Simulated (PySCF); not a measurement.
# Zn₂O₂: structure of the singlet

Aim: relax Zn₂O₂ as a singlet from a hand-made butterfly geometry, check by its vibrations whether the end is a minimum, and collect its spectrum and constants.

Program: PySCF 2.14.0. Level of theory: PBE0, basis Zn def2-TZVP, O def2-TZVP, no relativity, density fitting. These are calculated values, not measurements.

**1. Where the work starts**

4 atoms, charge 0, spin multiplicity 1.

Bond lengths: Zn1–Zn2 2.360 Å, Zn1–O3 1.888 Å, Zn1–O4 1.888 Å, Zn2–O3 1.888 Å, Zn2–O4 1.888 Å. Angles: Zn2–Zn1–O3 51.3°, Zn2–Zn1–O4 51.3°, O3–Zn1–O4 63.7°, Zn1–Zn2–O3 51.3°, Zn1–Zn2–O4 51.3°, O3–Zn2–O4 63.7°, Zn1–O3–Zn2 77.4°, Zn1–O4–Zn2 77.4°.

Z-matrix (Å, degrees; charge 0 multiplicity 1):
```
Zn
Zn 1 2.3600
O  1 1.8875 2 51.31
O  1 1.8875 2 51.31 3 85.02
```

**2. The SCF at the typed geometry**

One driver script runs all steps and calls PySCF; scf.py shows how it sets up the SCF of each step. The optimiser is the driver's own. After this first run the driver tries any further starts and a stability analysis.

The input, scf.py:

```python
from pyscf import gto, scf, dft
mol = gto.M(atom='''
Zn     1.180000     0.000000     0.000000
Zn    -1.180000     0.000000     0.000000
O      0.000000     0.995500     1.086000
O      0.000000    -0.995500     1.086000''',
    basis={'Zn': 'def2-TZVP', 'O': 'def2-TZVP'},
    charge=0, spin=0)
mf = dft.RKS(mol, xc='PBE0')
mf.grids.atom_grid = (50, 194)
aux = {'Zn': 'def2-universal-JKFIT', 'O': 'def2-universal-JKFIT'}
mf = mf.density_fit(auxbasis=aux)
mf.conv_tol = 1e-08
mf.diis_space = 10
mf.max_cycle = 60
mf.init_guess = 'minao'
mf.verbose = 4
mf.kernel()
```

On the command line:

```console
$ OMP_NUM_THREADS=2 python axn.py task.json out
```

Log (excerpt; [...] marks lines left out):

```text
[... the frontier levels of the middle cycles are left out ...]
init E= -3708.12333498667
  HOMO = -0.30518660678907  LUMO = -0.193061970341383  gap/eV = 3.05107
cycle= 1 E= -3707.54284312217  delta_E= 0.58  |g|= 2.12  |ddm|= 2.49
  HOMO = -0.0237564436832099  LUMO = 0.00619408792616842  gap/eV = 0.81500
cycle= 2 E= -3693.14067173096  delta_E= 14.4  |g|= 6.22  |ddm|= 5.47
  HOMO = -0.269583189165132  LUMO = -0.186846843524144  gap/eV = 2.25137
cycle= 3 E= -3708.05964204226  delta_E= -14.9  |g|= 1.27  |ddm|=  5.3
cycle= 4 E= -3707.97538704235  delta_E= 0.0843  |g|= 1.52  |ddm|= 2.26
cycle= 5 E= -3708.32661940827  delta_E= -0.351  |g|= 0.707  |ddm|= 0.465
cycle= 6 E= -3708.41454501553  delta_E= -0.0879  |g|= 0.361  |ddm|= 0.303
cycle= 7 E= -3708.44495485141  delta_E= -0.0304  |g|= 0.0373  |ddm|= 0.298
cycle= 8 E= -3708.4451163194  delta_E= -0.000161  |g|= 0.0172  |ddm|= 0.0261
cycle= 9 E= -3708.44518013012  delta_E= -6.38e-05  |g|= 0.00232  |ddm|= 0.0138
cycle= 10 E= -3708.44518140834  delta_E= -1.28e-06  |g|= 0.000356  |ddm|= 0.00224
cycle= 11 E= -3708.44518157157  delta_E= -1.63e-07  |g|= 0.000185  |ddm|= 0.00106
cycle= 12 E= -3708.44518161658  delta_E= -4.5e-08  |g|= 0.000123  |ddm|= 0.000615
cycle= 13 E= -3708.44518162596  delta_E= -9.38e-09  |g|= 2.07e-05  |ddm|= 0.000381
  HOMO = -0.207813936684052  LUMO = -0.174404119239152  gap/eV = 0.90913
Extra cycle  E= -3708.44518162592  delta_E= 4.18e-11  |g|= 4.1e-05  |ddm|= 3.05e-05
converged SCF energy = -3708.44518162592
```

This step, with its further starts and checks, needed 39 s of wall time on 2 threads of Arm Neoverse N1, shared host.

The starts that the driver tried:

| start | energy (Eh) |
| --- | --- |
| the minimal-basis guess | -3708.445182 |
| a thermally smeared density | -3708.445182 |
| a smeared PBE density | -3708.445182 |

No lower closed-shell solution turned up from the other starts or in the test of internal stability.

**3. Relaxing the singlet from the butterfly start**

The program finds C2v symmetry in the start, which this walk keeps.

Edit scf.py of step 2 so:

```diff
@@ -3,4 +3,4 @@
-Zn     1.180000     0.000000     0.000000
-Zn    -1.180000     0.000000     0.000000
-O      0.000000     0.995500     1.086000
-O      0.000000    -0.995500     1.086000''',
+Zn     1.180000     0.000000    -0.217337
+Zn    -1.180000     0.000000    -0.217337
+O      0.000000     0.995500     0.868663
+O      0.000000    -0.995500     0.868663''',
@@ -16 +15,0 @@
-mf.init_guess = 'minao'
```

Steps of the walk:

| step | energy (Eh) | change (kJ/mol) | largest symmetric gradient (Eh/bohr) |
| --- | --- | --- | --- |
| 0 | -3708.445182 | 0.00 | 0.05283 |
| 1 | -3708.480747 | -93.38 | 0.03362 |
| 2 | -3708.491858 | -122.55 | 0.01098 |
| 3 | -3708.492783 | -124.98 | 0.01621 |
| 4 | -3708.493330 | -126.41 | 0.00237 |
| 5 | -3708.493358 | -126.49 | 0.00119 |
| 6 | -3708.493365 | -126.51 | 0.00036 |
| 7 | -3708.493367 | -126.51 | 0.00021 |

The walk took 67 s.

Geometry (Å) and forces (eV/Å) at some steps:

```
step 0
Zn   1.180   0.000  -0.217   2.717   0.000  -1.642
Zn  -1.180   0.000  -0.217  -2.717   0.000  -1.642
O    0.000   0.996   0.869   0.000  -1.407   1.642
O    0.000  -0.996   0.869   0.000   1.407   1.642
step 1
Zn   1.215   0.000  -0.298   1.197   0.000  -0.815
Zn  -1.215   0.000  -0.298  -1.197   0.000  -0.815
O    0.000   0.872   0.949   0.000  -1.729   0.815
O    0.000  -0.872   0.949   0.000   1.729   0.815
step 4
Zn   1.238   0.000  -0.356   0.122   0.000  -0.078
Zn  -1.238   0.000  -0.356  -0.122   0.000  -0.078
O    0.000   0.775   1.008   0.000   0.036   0.078
O    0.000  -0.775   1.008   0.000  -0.036   0.078
step 7
Zn   1.242   0.000  -0.359   0.011   0.000   0.009
Zn  -1.242   0.000  -0.359  -0.011   0.000   0.009
O    0.000   0.775   1.011   0.000  -0.003  -0.009
O    0.000  -0.775   1.011   0.000   0.003  -0.009
```

It settles in C2v symmetry, 126.5 kJ/mol below the start, after 7 steps: Zn–O 2.005 Å (×4), Zn–Zn 2.485 Å; O–Zn–O 45.5° (×2), O–Zn–Zn 51.7° (×4), Zn–O–Zn 76.6° (×2).

**4. Hessian and properties**

The point is checked on the finer grid, and tightened if its gradient asks for it. The Hessian and the dipole derivatives come from central differences of analytic gradients, with steps of 0.02 bohr.

Edit scf.py of step 3 so:

```diff
@@ -3,4 +3,4 @@
-Zn     1.180000     0.000000    -0.217337
-Zn    -1.180000     0.000000    -0.217337
-O      0.000000     0.995500     0.868663
-O      0.000000    -0.995500     0.868663''',
+Zn     1.248336    -0.000000    -0.269758
+Zn    -1.248336     0.000000    -0.269758
+O      0.000000     0.775315     1.091365
+O     -0.000000    -0.775315     1.091365''',
@@ -10 +10 @@
-mf.grids.atom_grid = (50, 194)
+mf.grids.atom_grid = (75, 302)
@@ -13 +13 @@
-mf.conv_tol = 1e-08
+mf.conv_tol = 1e-10
```

This SCF starts from the last density.

Log of the central SCF (cycles and frontier levels):

```text
init E= -3708.49339621332
  HOMO = -0.224083350313428  LUMO = -0.140118345511638  gap/eV = 2.28480
cycle= 1 E= -3708.49339621303  delta_E= 2.87e-10  |g|= 4.17e-05  |ddm|= 5.41e-05
  HOMO = -0.224083794503757  LUMO = -0.140118798002874  gap/eV = 2.28480
cycle= 2 E= -3708.49339621071  delta_E= 2.32e-09  |g|= 0.000117  |ddm|= 0.000152
  HOMO = -0.224083625369744  LUMO = -0.140118598591734  gap/eV = 2.28480
cycle= 3 E= -3708.49339621335  delta_E= -2.64e-09  |g|= 9.01e-06  |ddm|= 0.000113
  HOMO = -0.224083563729619  LUMO = -0.140118536629949  gap/eV = 2.28480
cycle= 4 E= -3708.49339621336  delta_E= -1.09e-11  |g|= 1.34e-06  |ddm|= 4.25e-06
  HOMO = -0.224083519857773  LUMO = -0.140118507258045  gap/eV = 2.28480
Extra cycle  E= -3708.49339621336  delta_E=    0  |g|= 3.85e-06  |ddm|= 4.23e-06
converged SCF energy = -3708.49339621336
```

The whole step took 2.5 min.

Geometry: C2v; Zn–O 2.003 Å (×4), Zn–Zn 2.497 Å; O–Zn–O 45.5° (×2), O–Zn–Zn 51.4° (×4), Zn–O–Zn 77.1° (×2).

Harmonic modes (main isotopes):

```tsv
symmetry	ω (cm⁻¹)	IR (km/mol)
a1	127	2.6
a2	163	0.0
b2	302	15.2
b1	393	24.5
a1	448	55.3
a1	824	9.9
```

Every mode is real; the point is a minimum.

Constants and moments:

- Dipole moment: 2.69 D
- Highest occupied level: -6.10 eV
- Lowest empty level: -3.81 eV
- Rotational constants: 0.253, 0.07716, 0.06835 cm⁻¹
- Zero-point energy: 13.5 kJ/mol
- Principal polarisabilities: 60.8, 61.0, 150.0 bohr³
- Atomisation energy without zero-point energy: 440 kJ/mol
- Principal traceless quadrupole moments about the centre of mass: -10.56, -3.53, 14.09 D Å
- Entropy at 298.15 K and 1 bar: 314.9 J/(mol K)
- Heat capacity Cp at 298.15 K: 70.7 J/(mol K)
- Enthalpy at 298.15 K above 0 K: 16.16 kJ/mol
- Rotational symmetry number: 2

Populations by atom (charges in e):

```json
{"atom": "Zn1", "Mulliken": "0.39", "Löwdin": "0.23", "polar tensor": "0.25", "Mayer order to Zn1": "–"}
{"atom": "Zn2", "Mulliken": "0.39", "Löwdin": "0.23", "polar tensor": "0.25", "Mayer order to Zn1": "0.91"}
{"atom": "O3,4", "Mulliken": "-0.39", "Löwdin": "-0.23", "polar tensor": "-0.25", "Mayer order to Zn1": "0.43"}
```

Mulliken populations on Zn1: s 7.17, p 12.40, d 10.04, f 0.00.

**5. Would spin polarisation lower it?**

At the lowest minimum the closed shell is tested against spin polarisation, on the (50, 194) grid. It is unstable: an open-shell solution lies lower. That solution was not followed to a minimum here.

**6. Results**

| quantity | value |
| --- | --- |
| minimum | singlet, C2v (closed shell, unstable towards spin polarisation) |
| geometry | Zn–O 2.003 Å (×4), Zn–Zn 2.497 Å; O–Zn–O 45.5° (×2), O–Zn–Zn 51.4° (×4), Zn–O–Zn 77.1° (×2) |
| wavenumbers (cm⁻¹) | 127 (a1), 163 (a2), 302 (b2), 393 (b1), 448 (a1), 824 (a1) |
| dipole moment | 2.69 D |
| highest occupied, lowest empty level | -6.10, -3.81 eV |
| polar-tensor charge of Zn1 | +0.25 e |
| zero-point energy | 13.5 kJ/mol |

What this shows: The butterfly start keeps its C2v symmetry and ends in a minimum. In the infrared the band at 448 cm⁻¹ (a1) leads. Only this shape and spin were tried, so other structures or states may lie lower. The closed shell proved unstable towards spin polarisation, so a lower open-shell solution exists.

The search up to here needed 4.8 min of wall time on 2 threads of Arm Neoverse N1, shared host.
